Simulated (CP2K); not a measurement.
# revPBE-D3(BJ)/TZV2P-MOLOPT-PBE-GTH (core potential) run of C3H7B (SMILES C=CBC)

What is the energy change on altering one bond length of C3H7B at revPBE-D3(BJ)/TZV2P-MOLOPT-PBE-GTH (core potential)? 

The results are computed with CP2K 2026.2.

## (1) The system as given

C3H7B has 11 atoms, charge 0, and is taken as a singlet. SMILES: `C=CBC`. The coordinates come from a PBE0-D4/def2-TZVP relaxation. This is one conformer, not always the lowest.

Bond lengths: C1–C2 1.337 Å, C2–B3 1.544 Å, B3–C4 1.560 Å, C1–H5 1.087 Å, C1–H6 1.087 Å, C2–H7 1.091 Å, B3–H8 1.203 Å, C4–H9 1.098 Å, C4–H10 1.090 Å, C4–H11 1.098 Å. Some angles: C1–C2–B3 121.1°, C2–B3–C4 121.9°, C1–C2–H7 117.6°, B3–C2–H7 121.2°, C2–C1–H5 123.0°, C2–C1–H6 120.6°, C2–B3–H8 116.7°, C4–B3–H8 121.5°, B3–C4–H9 109.7°, B3–C4–H10 115.5°.

## (2) The energy at revPBE-D3(BJ)/TZV2P-MOLOPT-PBE-GTH (core potential)

Input file mol.inp:

```
&GLOBAL
 PROJECT_NAME mol
 RUN_TYPE ENERGY
 PRINT_LEVEL MEDIUM
&END GLOBAL

&FORCE_EVAL
 METHOD Quickstep
 &DFT
  BASIS_SET_FILE_NAME BASIS_MOLOPT_UZH
  POTENTIAL_FILE_NAME POTENTIAL_UZH
  &QS
   METHOD GPW
   EPS_DEFAULT 1.0E-10
  &END QS
  &MGRID
   CUTOFF 400
   REL_CUTOFF 50
   NGRIDS 4
  &END MGRID
  &POISSON
   PERIODIC NONE
   POISSON_SOLVER MULTIPOLE
  &END POISSON
  &SCF
   SCF_GUESS ATOMIC
   EPS_SCF 1.0E-06
   MAX_SCF 80
   ADDED_MOS 5
   &DIAGONALIZATION
    ALGORITHM STANDARD
   &END DIAGONALIZATION
   &MIXING
    METHOD BROYDEN_MIXING
    ALPHA 0.3
    NBUFFER 8
   &END MIXING
  &END SCF
  &XC
   &XC_FUNCTIONAL
    &PBE
     PARAMETRIZATION REVPBE
    &END PBE
   &END XC_FUNCTIONAL
   &VDW_POTENTIAL
    POTENTIAL_TYPE PAIR_POTENTIAL
    &PAIR_POTENTIAL
     TYPE DFTD3(BJ)
     PARAMETER_FILE_NAME dftd3.dat
     REFERENCE_FUNCTIONAL revPBE
     R_CUTOFF 15
    &END PAIR_POTENTIAL
   &END VDW_POTENTIAL
  &END XC
  &PRINT
   &MOMENTS
    PERIODIC F
    REFERENCE COM
    MAX_MOMENT 1
   &END MOMENTS
   &MO ON
    ENERGIES T
    OCCUPATION_NUMBERS T
    NDIGITS 6
    &EACH
     QS_SCF 0
    &END EACH
    ADD_LAST NUMERIC
   &END MO
   &HIRSHFELD OFF
   &END HIRSHFELD
  &END PRINT
 &END DFT
 &SUBSYS
  &CELL
   ABC 12.5 9.6 10.6
   PERIODIC NONE
  &END CELL
  &COORD
   C      4.565600     5.382850     6.344400
   C      5.434000     4.861350     5.471900
   B      6.933600     5.225650     5.522900
   C      7.963800     4.617150     4.521300
   H      3.505100     5.144450     6.339100
   H      4.901000     6.078750     7.108600
   H      5.045700     4.167250     4.725800
   H      7.271300     6.003650     6.376100
   H      7.656700     4.841750     3.491400
   H      8.994900     4.945350     4.652100
   H      7.938500     3.521250     4.584100
  &END COORD
  &KIND C
   BASIS_SET TZV2P-MOLOPT-PBE-GTH-q4
   POTENTIAL GTH-PBE-q4
  &END KIND
  &KIND B
   BASIS_SET TZV2P-MOLOPT-PBE-GTH-q3
   POTENTIAL GTH-PBE-q3
  &END KIND
  &KIND H
   BASIS_SET TZV2P-MOLOPT-PBE-GTH-q1
   POTENTIAL GTH-PBE-q1
  &END KIND
 &END SUBSYS
&END FORCE_EVAL
```

Launch:

```console
$ OMP_NUM_THREADS=1 cp2k.psmp mol.inp > mol.out
```

Log:

```text
CP2K| version string:                                       CP2K version 2026.2
[...]
 GLOBAL| Method name                                                        CP2K
[...]
 GLOBAL| Run type                                                         ENERGY
[...]
 DFT| Spin restricted Kohn-Sham (RKS) calculation                            RKS
 DFT| Multiplicity                                                             1
[...]
 DFT| Charge                                                                   0
[...]
 FUNCTIONAL| PBE:
[...]
 QS| Method:                                                                 GPW
[...]
 QS| Density cutoff [a.u.]:                                                200.0
[...]
 QS| Relative density cutoff [a.u.]:                                        25.0
[...]
                             - Atoms:                                         11
[...]
                             - Spherical basis functions:                    214
[...]
 Number of electrons:                                                         22
[...]
     1 NoMix/Diag. 0.30E+00    1.8     1.07088067       -23.3652911355 -2.34E+01
[...]
    26 Broy./Diag. 0.30E+00    2.5     0.00000091       -24.0852651220 -3.40E-07
  *** SCF run converged in    26 steps ***
[...]
  Overlap energy of the core charge distribution:               0.00000445394866
  Self energy of the core charge distribution:                -55.89367460558812
  Core Hamiltonian energy:                                     18.04983096990428
  Hartree energy:                                              22.60350980640712
  Exchange-correlation energy:                                 -8.82759610089520
  Dispersion energy:                                           -0.01733964575194
  Total energy:                                               -24.08526512197520
[...]
                     Mulliken Population Analysis
 #  Atom  Element  Kind  Atomic population                           Net charge
       1     C        1          3.946618                              0.053382
       2     C        1          3.889953                              0.110047
       3     B        2          2.833211                              0.166789
       4     C        1          3.960699                              0.039301
       5     H        3          1.025818                             -0.025818
       6     H        3          1.060131                             -0.060131
       7     H        3          1.130521                             -0.130521
       8     H        3          1.040170                             -0.040170
       9     H        3          1.037752                             -0.037752
      10     H        3          1.037198                             -0.037198
      11     H        3          1.037929                             -0.037929
 # Total charge                             22.000000                  0.000000
[...]
  Dipole moment [Debye]
    X= -0.6832752E+00 Y= -0.3329663E+00 Z= -0.2129632E+00  Total=      0.7893572
 ENERGY| Total FORCE_EVAL ( QS ) energy [hartree]            -24.085265121975205
[...]
```

Wall time 62 s (1 thread of Arm Neoverse V1, shared host); peak memory 1.8 GiB.

## (3) The distorted shape at the same level

Input file molecule.xyz:

```xyz
11

C     -1.765140     0.363114     1.124567
C     -0.896740    -0.158386     0.252067
B      0.602860     0.205914     0.303067
C      1.633060    -0.402586    -0.698533
H     -2.825640     0.124714     1.119267
H     -1.429740     1.059014     1.888767
H     -1.285040    -0.852486    -0.494033
H      0.940560     0.983914     1.156267
H      1.279900    -0.144300    -1.882900
H      2.664160    -0.074386    -0.567733
H      1.607760    -1.498486    -0.635733
```

Input file gas.inp:

```
&FORCE_EVAL
  METHOD Quickstep
  &DFT
    BASIS_SET_FILE_NAME BASIS_MOLOPT_UZH
    POTENTIAL_FILE_NAME POTENTIAL_UZH
    # Quickstep
    &QS
      METHOD GPW
      EPS_DEFAULT 1.0E-10
    &END QS
    &MGRID
      CUTOFF 400
      REL_CUTOFF 50
      NGRIDS 4
    &END MGRID
    # isolated system
    &POISSON
      PERIODIC NONE
      POISSON_SOLVER MULTIPOLE
    &END POISSON
    &SCF
      SCF_GUESS ATOMIC
      EPS_SCF 1.0E-06
      MAX_SCF 100
      ADDED_MOS 5
      &DIAGONALIZATION
        ALGORITHM STANDARD
      &END DIAGONALIZATION
      &MIXING
        METHOD BROYDEN_MIXING
        ALPHA 0.2
        NBUFFER 8
      &END MIXING
    &END SCF
    &XC
      &XC_FUNCTIONAL
        &PBE
          PARAMETRIZATION REVPBE
        &END PBE
      &END XC_FUNCTIONAL
      &VDW_POTENTIAL
        POTENTIAL_TYPE PAIR_POTENTIAL
        &PAIR_POTENTIAL
          TYPE DFTD3(BJ)
          PARAMETER_FILE_NAME dftd3.dat
          REFERENCE_FUNCTIONAL revPBE
          R_CUTOFF 15
        &END PAIR_POTENTIAL
      &END VDW_POTENTIAL
    &END XC
    # extra output
    &PRINT
      &MOMENTS
        PERIODIC F
        REFERENCE COM
        MAX_MOMENT 1
      &END MOMENTS
      &MO ON
        ENERGIES T
        OCCUPATION_NUMBERS T
        NDIGITS 6
        &EACH
          QS_SCF 0
        &END EACH
        ADD_LAST NUMERIC
      &END MO
      &HIRSHFELD OFF
      &END HIRSHFELD
    &END PRINT
  &END DFT
  &SUBSYS
    # vacuum box
    &CELL
      ABC 12.5 9.6 10.8
      PERIODIC NONE
    &END CELL
    &TOPOLOGY
      COORD_FILE_NAME molecule.xyz
      COORD_FILE_FORMAT XYZ
      &CENTER_COORDINATES
      &END CENTER_COORDINATES
    &END TOPOLOGY
    &KIND C
      BASIS_SET TZV2P-MOLOPT-PBE-GTH-q4
      POTENTIAL GTH-PBE-q4
    &END KIND
    &KIND B
      BASIS_SET TZV2P-MOLOPT-PBE-GTH-q3
      POTENTIAL GTH-PBE-q3
    &END KIND
    &KIND H
      BASIS_SET TZV2P-MOLOPT-PBE-GTH-q1
      POTENTIAL GTH-PBE-q1
    &END KIND
  &END SUBSYS
&END FORCE_EVAL

&GLOBAL
  PROJECT gas
  RUN_TYPE ENERGY
  PRINT_LEVEL MEDIUM
&END GLOBAL
```

Launch:

```console
$ OMP_NUM_THREADS=1 cp2k.psmp gas.inp > gas.out
```

Log, cut to the lines that bear on the results:

```text
CP2K| version string:                                       CP2K version 2026.2
[...]
 GLOBAL| Method name                                                        CP2K
[...]
 GLOBAL| Run type                                                         ENERGY
[...]
 DFT| Spin restricted Kohn-Sham (RKS) calculation                            RKS
 DFT| Multiplicity                                                             1
[...]
 DFT| Charge                                                                   0
[...]
 FUNCTIONAL| PBE:
[...]
 QS| Method:                                                                 GPW
[...]
 QS| Density cutoff [a.u.]:                                                200.0
[...]
 QS| Relative density cutoff [a.u.]:                                        25.0
[...]
                             - Atoms:                                         11
[...]
                             - Spherical basis functions:                    214
[...]
 Number of electrons:                                                         22
[...]
     1 NoMix/Diag. 0.20E+00    1.9     1.06549656       -23.3471171464 -2.33E+01
[...]
    32 Broy./Diag. 0.20E+00    2.6     0.00000048       -24.0746173727  2.23E-07
  *** SCF run converged in    32 steps ***
[...]
  Overlap energy of the core charge distribution:               0.00000419658513
  Self energy of the core charge distribution:                -55.89367460558812
  Core Hamiltonian energy:                                     17.91130788327564
  Hartree energy:                                              22.70328075616480
  Exchange-correlation energy:                                 -8.77823235929535
  Dispersion energy:                                           -0.01730324380858
  Total energy:                                               -24.07461737266649
[...]
                     Mulliken Population Analysis
 #  Atom  Element  Kind  Atomic population                           Net charge
       1     C        1          3.947711                              0.052289
       2     C        1          3.890363                              0.109637
       3     B        2          2.849192                              0.150808
[...]
  Dipole moment [Debye]
    X= -0.6396021E+00 Y= -0.3552252E+00 Z= -0.1365771E+00  Total=      0.7442641
 ENERGY| Total FORCE_EVAL ( QS ) energy [hartree]            -24.074617372666495
[...]
```

Wall time 84 s (1 thread of Arm Neoverse V1, shared host); peak memory 1.8 GiB.

## (4) Outcome

Level: revPBE-D3(BJ)/TZV2P-MOLOPT-PBE-GTH (core potential).

| quantity | value |
| --- | --- |
| first shape: total energy | -24.08527 Eh |
| first shape: dipole moment | 0.79 D |
| first shape: HOMO energy | -7.05 eV |
| first shape: LUMO energy | -2.42 eV |
| first shape: HOMO–LUMO gap | 4.63 eV |
| first shape: dispersion energy | -45.53 kJ/mol |
| distorted shape: total energy | -24.07462 Eh |
| distorted shape: dipole moment | 0.74 D |
| distorted shape: HOMO energy | -7.03 eV |
| distorted shape: LUMO energy | -2.44 eV |
| distorted shape: HOMO–LUMO gap | 4.59 eV |
| distorted shape: dispersion energy | -45.43 kJ/mol |
| energy change with the C4–H9 bond stretched from 1.098 to 1.263 Å | 0.290 eV |

With the C4–H9 bond stretched from 1.098 to 1.263 Å the energy rises by 0.29 eV (6.7 kcal/mol). The first shape isn't relaxed at this level, so the change isn't measured from a minimum.
